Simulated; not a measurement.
# BP (zinc blende): phonons

Aim: for BP (zinc blende), 7 runs in a chain (phonons).

Computed with an electronic-structure code (DFT PBEsol, scalar-relativistic, plane waves, PAW, unless a step's input says otherwise).

**1. The structure to begin with**

It takes space group F-43m (No. 216, cubic). The conventional cell has a = 4.580 Å, b = 4.580 Å, c = 4.580 Å, α = 90.00°, β = 90.00°, γ = 90.00°. B (site symmetry -43m) has 4 P at 1.98 Å as nearest neighbours. P (site symmetry -43m) has 4 B at 1.98 Å as nearest neighbours.

Structure file:

```cif
data_structure
_symmetry_space_group_name_H-M 'P 1'
_symmetry_Int_Tables_number 1
_cell_length_a 3.2385
_cell_length_b 3.2385
_cell_length_c 3.2385
_cell_angle_alpha 60.000
_cell_angle_beta 60.000
_cell_angle_gamma 60.000
_cell_volume 24.02
loop_
_atom_site_label
_atom_site_type_symbol
_atom_site_fract_x
_atom_site_fract_y
_atom_site_fract_z
_atom_site_occupancy
B1 B 0.00000 0.00000 0.00000 1
P1 P 0.25000 0.25000 0.25000 1
```

**2. Phonons: BP (zinc blende), no spin, volume × 1.03**

input.yaml

```yaml
crystal:
  lattice:
    - [0.0, 2.2899519552, 2.2899519552]
    - [2.2899519552, 0.0, 2.2899519552]
    - [2.2899519552, 2.2899519552, 0.0]
  atoms:
    - { symbol: B, position: [0.0, 0.0, 0.0] }
    - { symbol: P, position: [0.25, 0.25, 0.25] }
scf:
  occupations: { method: fixed }
output: {}
hamiltonian:
  xc: pbesol
basis:
  ecutwfc: 520
kpoints:
  mp_grid: { grid: [10, 10, 10] }
phonons:
  method: dfpt
  dielectric: true
  eigenvectors: false
  rigid_motions: translations
```

Command:

```bash
$ dft run input.yaml --threads 1 --pin off --max-ram 2867MiB --backend cpu --events-out ev --progress --plain --runs-dir out
```

Standard output:

```text
Engine: dft, x86_64-unknown-linux-gnu
Pseudopotentials: kind: paw
Pseudopotential: B, paw, valence charge 3, recommended cutoff 420 eV (normal), B.paw
Pseudopotential: P, paw, valence charge 5, recommended cutoff 420 eV (normal), P.paw
Functional definition: PBEsol
  exchange = pbesol_x
  correlation = pbesol_c
Crystal: 2 atoms, lattice volume = 24.016 Å³
Basis set: ecut = 520 eV, 645 PW (Γ), exchange–correlation on 50×50×50 points (8 copies of the dense FFT grid, shifted against one another)
Bands: 8, of which v1, the nominal top of the filled ones, is band 4 counted from 1 (3 counted from 0)
Symmetry: 24 space group operations
k-points: 171 of 1000 (irreducible under 4 space group operations, time reversal used)
Non-local potential: B, projectors of the file, l = 0: 2, l = 1: 2, l = 2: 1
Non-local potential: P, projectors of the file, l = 0: 2, l = 1: 2, l = 2: 2
PAW form: soft (Blöchl's): semilocal exchange-correlation on the pseudo side does not see the compensation charge
PAW frozen core: B, regenerated for the run's functional, and the local potential with it (the file was generated under x = pbe(κ = 0.804, μ = 0.2195149727645171), c = pbe(β = 0.06672455060314922))
PAW frozen core: P, regenerated for the run's functional, and the local potential with it (the file was generated under x = pbe(κ = 0.804, μ = 0.2195149727645171), c = pbe(β = 0.06672455060314922))
PAW one-centre angular grid: B, 110 points (default); XC on 64 Gauss nodes
PAW one-centre angular grid: P, 110 points (default); XC on 64 Gauss nodes
Initial density: superposition of atomic densities (neutral atoms: chi_scale 0, normalization atom), corrected by the library's trained network
Initial wavefunctions: pseudopotential atomic-orbital guess
Functional: x = pbesol(κ = 0.804, μ = 0.12345679012345678), c = pbesol(β = 0.046)
SCF iter   1: F=—  HF=-893.573916 eV  |F-HF|=—  |Δ(HF+E_count)|=         —  Δρ=4.46e-3  dr2=6.09e-3  ethr=1.77e-3  ⟨swp⟩=5.1  Hψ=10002  notcnv=0  defer=326
preconditioner: auto → none  [insulator: Δε(μ)=1.137 eV  Ē_g=12.539 eV  n_scr=0 (ndim 8)  ℏωp=21.4 eV  f_vac=0.000  ε∞_Penn≈3.9]
SCF iter   2: F=—  HF=-893.572524 eV  |F-HF|=—  |Δ(HF+E_count)|=   1.39e-3  Δρ=1.61e-3  dr2=7.19e-4  ethr=7.61e-5  ⟨swp⟩=2.5  Hψ=3406  notcnv=0  defer=329
SCF iter   3: F=—  HF=-893.572345 eV  |F-HF|=—  |Δ(HF+E_count)|=   1.80e-4  Δρ=5.29e-4  dr2=6.43e-5  ethr=8.99e-6  ⟨swp⟩=3.0  Hψ=2404  notcnv=0  defer=331
SCF iter   4: F=—  HF=-893.572343 eV  |F-HF|=—  |Δ(HF+E_count)|=   1.58e-6  Δρ=1.36e-4  dr2=2.96e-6  ethr=8.03e-7  ⟨swp⟩=2.0  Hψ=2052  notcnv=0  defer=307
SCF iter   5: F=—  HF=-893.572344 eV  |F-HF|=—  |Δ(HF+E_count)|=   9.21e-7  Δρ=2.57e-5  dr2=2.00e-7  ethr=3.70e-8  ⟨swp⟩=2.5  Hψ=2074  notcnv=0  defer=297
SCF iter   6: F=—  HF=-893.572344 eV  |F-HF|=—  |Δ(HF+E_count)|=   1.95e-7  Δρ=8.10e-6  dr2=1.94e-8  ethr=2.50e-9  ⟨swp⟩=2.0  Hψ=1895  notcnv=0  defer=296
SCF iter   7: F=-893.572344 eV  HF=-893.572344 eV  |F-HF|=7.39e-12  |Δ(HF+E_count)|=   5.62e-9  Δρ=2.11e-7  dr2=1.13e-11  ethr=1.25e-12  ⟨swp⟩=10.5  Hψ=11519  notcnv=0
SCF 1 converged in 7 iterations: F = -893.572344 eV  dr2 = 1.13e-11
NSCF: frozen V_eff on 2 k-points
DFPT response loops at Γ: preconditioner auto → none (the input reference at scf.mixing.eps_inf says where Resta's filter doesn't serve); β = 0.50; Broyden in place of MSR1
── the response to a field inside a basis, on 10×10×10 k-points: an SCF that follows is theirs, and a resumed run solves both again ──
Bands: 5, of which v1, the nominal top of the filled ones, is band 4 counted from 1 (3 counted from 0)
k-points: 110 of 1000 (irreducible under 6 space group operations, time reversal used)
Initial density: handed on by an earlier stage of this run
Initial wavefunctions: pseudopotential atomic-orbital guess (no wavefunctions were taken with the density)
Eigensolver: Dense (110 Hₖ)
SCF iter   1: F=—  HF=-893.572145 eV  |F-HF|=—  |Δ(HF+E_count)|=         —  Δρ=4.34e-5  dr2=1.17e-7  ethr=1.00e-1
preconditioner: auto → none  [insulator: Δε(μ)=1.388 eV  Ē_g=9.701 eV  n_scr=0 (ndim 8)  ℏωp=21.4 eV  f_vac=0.000  ε∞_Penn≈5.9]
SCF iter   2: F=-893.572145 eV  HF=-893.572145 eV  |F-HF|=6.77e-8  |Δ(HF+E_count)|=   1.85e-7  Δρ=2.19e-5  dr2=2.35e-8  ethr=1.46e-9
SCF 1 converged in 2 iterations: F = -893.572145 eV  dr2 = 2.35e-8
DFPT response loops at Γ: mixed as the last ones told, above
WARN: field response: ε∞ stands inside a basis, on 10×10×10 points; the force constants stand on the 10×10×10 k-mesh, whose period is 13.95 times the interband length at k = (0.0000, 0.0000, 0.0000), direct gap 3.323 eV, under 14: take them and everything formed from them as unconverged, and compare with a denser kpoints.mp_grid
SCF converged after 7 iterations
Free energy (F): -893.572344 eV
Harris-Foulkes:  -893.572344 eV  (|F-HF|=7.39e-12)
Internal energy: -893.572344 eV  (E = F + TS)
E sigma→0 (E₀):  -893.572344 eV
Fermi energy:    8.851117 eV
--- Per-component energies (eV) ---
  E_band       = 19.554846
  E_kinetic    = 120.007964
  E_local      = -69.623618  (includes V_loc(G=0)·N_el)
  E_nonlocal   = 45.039216
  E_hartree    = 17.076524
  E_xc         = -93.706880
  E_vxc        = -99.739659  (∫ρ·V_xc dr)
  E_paw        = -629.546947  (= ΣΔE_a)
  E_vpaw       = -10.282108  (= ΣTr[D̂ρ^β])
  E_aug_tail   = -0.000001  (compensation charges beyond the density's cutoff)
  E_ewald      = -282.879408
  E_core_change = 0.060807  (= ΣΔE_core)
  E_smearing   = -0.000000  (= −TS)
  E_closure    = 0.000000  (closes the sum)
  Σ components = -893.572344   (vs F -893.572344, Δ=0.00e0)
--- Band table (eV; the first three rows and the last of 171) ---
  k-point 0: bands = ["-6.3912", "8.8511", "8.8511", "8.8511", "12.1739", "12.1739", "12.1739", "15.7775"]
  k-point 1: bands = ["-6.2146", "7.5604", "8.5615", "8.5615", "12.5733", "12.5733", "12.5751", "16.3263"]
  k-point 2: bands = ["-5.6920", "5.2489", "8.0121", "8.0121", "12.7135", "13.2790", "13.2790", "17.5521"]
  k-point 170: bands = ["-1.6970", "0.9829", "3.0536", "4.2640", "13.6433", "14.8645", "16.4183", "16.9738"]
--- Phonons (Γ-DFPT): 2 representative perturbations + reference, on 171 of 1000 k-points (Σ response iterations 6) ---
  k mesh reduced under 4 symmetry operations, with k and −k counted as one. Each operation leaves every solved perturbation unchanged. A smaller set is not considered because the run solves the response to a homogeneous field
  ASR residual: 1.235e-4 → 0.000e0 eV/Å²; symmetrization residual: 2.078e-7 eV/Å²
  ASR residual per site (eV/Å²): 4.50e-5 1.24e-4
  Γ frequencies (cm⁻¹): 0.00 0.00 0.00 779.57 779.57 779.57
  ε∞ (high-frequency dielectric tensor):
        9.326408    -0.000000     0.000000
       -0.000000     9.326408     0.000000
        0.000000     0.000000     9.326408
  ε⁰ (static dielectric tensor: ions relaxed, cell fixed):
        9.405773    -0.000000     0.000000
       -0.000000     9.405773     0.000000
        0.000000     0.000000     9.405773
  ε⁰ − ε∞ (ionic part):
        0.079365     0.000000     0.000000
        0.000000     0.079365     0.000000
        0.000000     0.000000     0.079365
  softest optical mode at Γ: 779.57 cm⁻¹; the repairs (sum rule, projections) moved no ω² at Γ by more than (1.08 cm⁻¹)²
  Born effective charges Z* (e; rows j = field, columns β = displacement):
    site 0:
        -0.43433   -0.00000   -0.00000
         0.00000   -0.43433    0.00000
        -0.00000   -0.00000   -0.43433
    site 1:
         0.43433    0.00000    0.00000
        -0.00000    0.43433   -0.00000
         0.00000    0.00000    0.43433
  Z* charge neutrality: 1.711e-5 e pre-enforcement
  solved inside a basis spanned on kpoints, on 10×10×10 k-points, its susceptibility summed on 14×14×14: ε∞ is read to err by 2.7e-2, Z* by 5.4e-3 e (field_mesh: kpoints solves on kpoints); Z* is corrected for what the basis lacks
  optical modes at Γ without the LO–TO term, one row a degenerate level:
      ω (cm⁻¹)  modes    IR ((D/Å)²/amu)
        779.57      3             1.6293
  optical modes at Γ + LO–TO along q̂ = [1.0000, 0.0000, 0.0000]:
      ω (cm⁻¹)  modes    IR ((D/Å)²/amu)
        779.57      2             1.0862
        782.88      1             0.5431
  optical modes at Γ + LO–TO along q̂ = [0.0000, 1.0000, 0.0000]:
      ω (cm⁻¹)  modes    IR ((D/Å)²/amu)
        779.57      2             1.0862
        782.88      1             0.5431
  optical modes at Γ + LO–TO along q̂ = [0.0000, 0.0000, 1.0000]:
      ω (cm⁻¹)  modes    IR ((D/Å)²/amu)
        779.57      2             1.0862
        782.88      1             0.5431
```

Run time: 22 s. Hardware: 1 thread of Intel Xeon at 2.30GHz, shared host; peak memory 0.51 GiB.

Optical levels at the zone centre, without the three acoustic modes and without the macroscopic field of LO modes (i: imaginary):

| cm⁻¹ | meV | modes | IR intensity ((D/Å)²/amu) |
| --- | --- | --- | --- |
| 780 | 96.7 | 3 | 1.63 |

Born effective charges (e), diagonal parts, one row a distinct site:

| atom | Z*xx | Z*yy | Z*zz | mean |
| --- | --- | --- | --- | --- |
| B1 | -0.43 | -0.43 | -0.43 | -0.43 |
| P2 | 0.43 | 0.43 | 0.43 | 0.43 |

Each polar mode adds Δε = (4.92064×10⁷/V)·S/ν² along x (S its oscillator strength in e²/amu, ν in cm⁻¹, V = 24.02 Å³):

| ν (cm⁻¹) | S_xx | Δε |
| --- | --- | --- |
| 779.6 | 0.0235 | 0.08 |

The sum is 0.08; with ε∞,xx = 9.33 that makes 9.41, and the run's static tensor has 9.41.

For a wave vector along x the longitudinal modes lie at 783 cm⁻¹. The Lyddane–Sachs–Teller product Π(ν_LO/ν_TO)² = 1.01 matches ε0/ε∞ = 1.01.

**3. Phonons: volume × 1**

Changes to input.yaml since step 2:

```diff
@@ -2,5 +2,5 @@
   lattice:
-    - [0.0, 2.2899519552, 2.2899519552]
-    - [2.2899519552, 0.0, 2.2899519552]
-    - [2.2899519552, 2.2899519552, 0.0]
+    - [0.0, 2.2675, 2.2675]
+    - [2.2675, 0.0, 2.2675]
+    - [2.2675, 2.2675, 0.0]
   atoms:
```

Command:

```bash
$ dft run input.yaml --threads 1 --pin off --max-ram 2867MiB --backend cpu --events-out ev --progress --plain --runs-dir out
```

Standard output:

```text
Engine: dft, x86_64-unknown-linux-gnu
Pseudopotentials: kind: paw
Pseudopotential: B, paw, valence charge 3, recommended cutoff 420 eV (normal), B.paw
Pseudopotential: P, paw, valence charge 5, recommended cutoff 420 eV (normal), P.paw
Functional definition: PBEsol
  exchange = pbesol_x
  correlation = pbesol_c
Crystal: 2 atoms, lattice volume = 23.317 Å³
Basis set: ecut = 520 eV, 609 PW (Γ), exchange–correlation on 48×48×48 points (8 copies of the dense FFT grid, shifted against one another)
Bands: 8, of which v1, the nominal top of the filled ones, is band 4 counted from 1 (3 counted from 0)
Symmetry: 24 space group operations
k-points: 171 of 1000 (irreducible under 4 space group operations, time reversal used)
Non-local potential: B, projectors of the file, l = 0: 2, l = 1: 2, l = 2: 1
Non-local potential: P, projectors of the file, l = 0: 2, l = 1: 2, l = 2: 2
PAW form: soft (Blöchl's): semilocal exchange-correlation on the pseudo side does not see the compensation charge
PAW frozen core: B, regenerated for the run's functional, and the local potential with it (the file was generated under x = pbe(κ = 0.804, μ = 0.2195149727645171), c = pbe(β = 0.06672455060314922))
PAW frozen core: P, regenerated for the run's functional, and the local potential with it (the file was generated under x = pbe(κ = 0.804, μ = 0.2195149727645171), c = pbe(β = 0.06672455060314922))
PAW one-centre angular grid: B, 110 points (default); XC on 64 Gauss nodes
PAW one-centre angular grid: P, 110 points (default); XC on 64 Gauss nodes
Initial density: superposition of atomic densities (neutral atoms: chi_scale 0, normalization atom), corrected by the library's trained network
Initial wavefunctions: pseudopotential atomic-orbital guess
Functional: x = pbesol(κ = 0.804, μ = 0.12345679012345678), c = pbesol(β = 0.046)
SCF iter   1: F=—  HF=-893.591275 eV  |F-HF|=—  |Δ(HF+E_count)|=         —  Δρ=4.56e-3  dr2=5.98e-3  ethr=1.77e-3  ⟨swp⟩=5.1  Hψ=10017  notcnv=0  defer=322
preconditioner: auto → none  [insulator: Δε(μ)=1.098 eV  Ē_g=12.758 eV  n_scr=0 (ndim 8)  ℏωp=21.8 eV  f_vac=0.000  ε∞_Penn≈3.9]
SCF iter   2: F=—  HF=-893.589899 eV  |F-HF|=—  |Δ(HF+E_count)|=   1.38e-3  Δρ=1.63e-3  dr2=6.86e-4  ethr=7.48e-5  ⟨swp⟩=2.5  Hψ=3381  notcnv=0  defer=331
SCF iter   3: F=—  HF=-893.589731 eV  |F-HF|=—  |Δ(HF+E_count)|=   1.68e-4  Δρ=5.37e-4  dr2=6.10e-5  ethr=8.57e-6  ⟨swp⟩=3.0  Hψ=2409  notcnv=0  defer=331
SCF iter   4: F=—  HF=-893.589729 eV  |F-HF|=—  |Δ(HF+E_count)|=   1.26e-6  Δρ=1.27e-4  dr2=2.11e-6  ethr=7.62e-7  ⟨swp⟩=2.0  Hψ=2052  notcnv=0  defer=321
SCF iter   5: F=—  HF=-893.589731 eV  |F-HF|=—  |Δ(HF+E_count)|=   1.17e-6  Δρ=3.39e-5  dr2=3.44e-7  ethr=2.63e-8  ⟨swp⟩=2.2  Hψ=1966  notcnv=0  defer=304
SCF iter   6: F=—  HF=-893.589731 eV  |F-HF|=—  |Δ(HF+E_count)|=   2.46e-7  Δρ=1.14e-5  dr2=3.71e-8  ethr=4.30e-9  ⟨swp⟩=2.0  Hψ=1882  notcnv=0  defer=294
SCF iter   7: F=-893.589731 eV  HF=-893.589731 eV  |F-HF|=8.19e-12  |Δ(HF+E_count)|=   1.16e-8  Δρ=2.64e-7  dr2=1.39e-11  ethr=1.25e-12  ⟨swp⟩=10.4  Hψ=11518  notcnv=0
SCF 1 converged in 7 iterations: F = -893.589731 eV  dr2 = 1.39e-11
NSCF: frozen V_eff on 2 k-points
DFPT response loops at Γ: preconditioner auto → none (the input reference at scf.mixing.eps_inf says where Resta's filter doesn't serve); β = 0.50; Broyden in place of MSR1
── the response to a field inside a basis, on 10×10×10 k-points: an SCF that follows is theirs, and a resumed run solves both again ──
Bands: 5, of which v1, the nominal top of the filled ones, is band 4 counted from 1 (3 counted from 0)
k-points: 110 of 1000 (irreducible under 6 space group operations, time reversal used)
Initial density: handed on by an earlier stage of this run
Initial wavefunctions: pseudopotential atomic-orbital guess (no wavefunctions were taken with the density)
Eigensolver: Dense (110 Hₖ)
SCF iter   1: F=—  HF=-893.589543 eV  |F-HF|=—  |Δ(HF+E_count)|=         —  Δρ=4.54e-5  dr2=1.24e-7  ethr=1.00e-1
preconditioner: auto → none  [insulator: Δε(μ)=1.351 eV  Ē_g=9.836 eV  n_scr=0 (ndim 8)  ℏωp=21.8 eV  f_vac=0.000  ε∞_Penn≈5.9]
SCF iter   2: F=-893.589544 eV  HF=-893.589544 eV  |F-HF|=6.87e-8  |Δ(HF+E_count)|=   1.87e-7  Δρ=2.28e-5  dr2=2.44e-8  ethr=1.55e-9
SCF 1 converged in 2 iterations: F = -893.589544 eV  dr2 = 2.44e-8
DFPT response loops at Γ: mixed as the last ones told, above
WARN: field response: ε∞ stands inside a basis, on 10×10×10 points; the force constants stand on the 10×10×10 k-mesh, whose period is 13.95 times the interband length at k = (0.0000, 0.0000, 0.0000), direct gap 3.365 eV, under 14: take them and everything formed from them as unconverged, and compare with a denser kpoints.mp_grid
SCF converged after 7 iterations
Free energy (F): -893.589731 eV
Harris-Foulkes:  -893.589731 eV  (|F-HF|=8.19e-12)
Internal energy: -893.589731 eV  (E = F + TS)
E sigma→0 (E₀):  -893.589731 eV
Fermi energy:    9.250510 eV
--- Per-component energies (eV) ---
  E_band       = 21.837094
  E_kinetic    = 121.471058
  E_local      = -67.543525  (includes V_loc(G=0)·N_el)
  E_nonlocal   = 45.231829
  E_hartree    = 16.708838
  E_xc         = -94.212534
  E_vxc        = -100.387605  (∫ρ·V_xc dr)
  E_paw        = -629.625826  (= ΣΔE_a)
  E_vpaw       = -10.352341  (= ΣTr[D̂ρ^β])
  E_aug_tail   = -0.000001  (compensation charges beyond the density's cutoff)
  E_ewald      = -285.680377
  E_core_change = 0.060807  (= ΣΔE_core)
  E_smearing   = -0.000000  (= −TS)
  E_closure    = -0.000000  (closes the sum)
  Σ components = -893.589731   (vs F -893.589731, Δ=0.00e0)
--- Band table (eV; the first three rows and the last of 171) ---
  k-point 0: bands = ["-6.2531", "9.2505", "9.2505", "9.2505", "12.6158", "12.6158", "12.6158", "16.6205"]
  k-point 1: bands = ["-6.0722", "7.9392", "8.9531", "8.9531", "13.0260", "13.0260", "13.0474", "17.1380"]
  k-point 2: bands = ["-5.5363", "5.5843", "8.3913", "8.3913", "13.2381", "13.7431", "13.7431", "18.2785"]
  k-point 170: bands = ["-1.3971", "1.2527", "3.2884", "4.5232", "14.0442", "15.3720", "16.9603", "17.5428"]
--- Phonons (Γ-DFPT): 2 representative perturbations + reference, on 171 of 1000 k-points (Σ response iterations 6) ---
  k mesh reduced under 4 symmetry operations, with k and −k counted as one. Each operation leaves every solved perturbation unchanged. A smaller set is not considered because the run solves the response to a homogeneous field
  ASR residual: 1.947e-4 → 0.000e0 eV/Å²; symmetrization residual: 3.038e-7 eV/Å²
  ASR residual per site (eV/Å²): 3.88e-5 1.95e-4
  Γ frequencies (cm⁻¹): 0.00 0.00 0.00 803.27 803.27 803.27
  ε∞ (high-frequency dielectric tensor):
        9.307280    -0.000000     0.000000
       -0.000000     9.307280     0.000000
        0.000000     0.000000     9.307280
  ε⁰ (static dielectric tensor: ions relaxed, cell fixed):
        9.422024    -0.000000     0.000000
       -0.000000     9.422024     0.000000
        0.000000     0.000000     9.422024
  ε⁰ − ε∞ (ionic part):
        0.114744     0.000000     0.000000
        0.000000     0.114744     0.000000
        0.000000     0.000000     0.114744
  softest optical mode at Γ: 803.27 cm⁻¹; the repairs (sum rule, projections) moved no ω² at Γ by more than (1.32 cm⁻¹)²
  Born effective charges Z* (e; rows j = field, columns β = displacement):
    site 0:
        -0.53022    0.00000   -0.00000
        -0.00000   -0.53022   -0.00000
         0.00000   -0.00000   -0.53022
    site 1:
         0.53022   -0.00000    0.00000
         0.00000    0.53022    0.00000
        -0.00000    0.00000    0.53022
  Z* charge neutrality: 3.188e-5 e pre-enforcement
  solved inside a basis spanned on kpoints, on 10×10×10 k-points, its susceptibility summed on 14×14×14: ε∞ is read to err by 2.7e-2, Z* by 5.4e-3 e (field_mesh: kpoints solves on kpoints); Z* is corrected for what the basis lacks
  optical modes at Γ without the LO–TO term, one row a degenerate level:
      ω (cm⁻¹)  modes    IR ((D/Å)²/amu)
        803.27      3             2.4282
  optical modes at Γ + LO–TO along q̂ = [1.0000, 0.0000, 0.0000]:
      ω (cm⁻¹)  modes    IR ((D/Å)²/amu)
        803.27      2             1.6188
        808.20      1             0.8094
  optical modes at Γ + LO–TO along q̂ = [0.0000, 1.0000, 0.0000]:
      ω (cm⁻¹)  modes    IR ((D/Å)²/amu)
        803.27      2             1.6188
        808.20      1             0.8094
  optical modes at Γ + LO–TO along q̂ = [0.0000, 0.0000, 1.0000]:
      ω (cm⁻¹)  modes    IR ((D/Å)²/amu)
        803.27      2             1.6188
        808.20      1             0.8094
```

Run time: 22 s. Hardware: 1 thread of Intel Xeon at 2.30GHz, shared host; peak memory 0.51 GiB.

The optical modes at Γ, the three translations left out and without the macroscopic field of LO modes (i: imaginary):

| cm⁻¹ | THz | modes | IR intensity ((D/Å)²/amu) |
| --- | --- | --- | --- |
| 803 | 24.08 | 3 | 2.43 |

Born effective charges (e), diagonal parts, one row a distinct site:

| atom | Z*xx | Z*yy | Z*zz | mean |
| --- | --- | --- | --- | --- |
| B1 | -0.53 | -0.53 | -0.53 | -0.53 |
| P2 | 0.53 | 0.53 | 0.53 | 0.53 |

Each polar mode adds Δε = (4.92064×10⁷/V)·S/ν² along x (S its oscillator strength in e²/amu, ν in cm⁻¹, V = 23.32 Å³):

| ν (cm⁻¹) | S_xx | Δε |
| --- | --- | --- |
| 803.3 | 0.0351 | 0.11 |

The sum is 0.11; with ε∞,xx = 9.31 that makes 9.42, and the run's static tensor has 9.42.

For a wave vector along x the longitudinal modes lie at 808 cm⁻¹. The Lyddane–Sachs–Teller product Π(ν_LO/ν_TO)² = 1.01 matches ε0/ε∞ = 1.01.

(Part 1 of 4 ends here.)
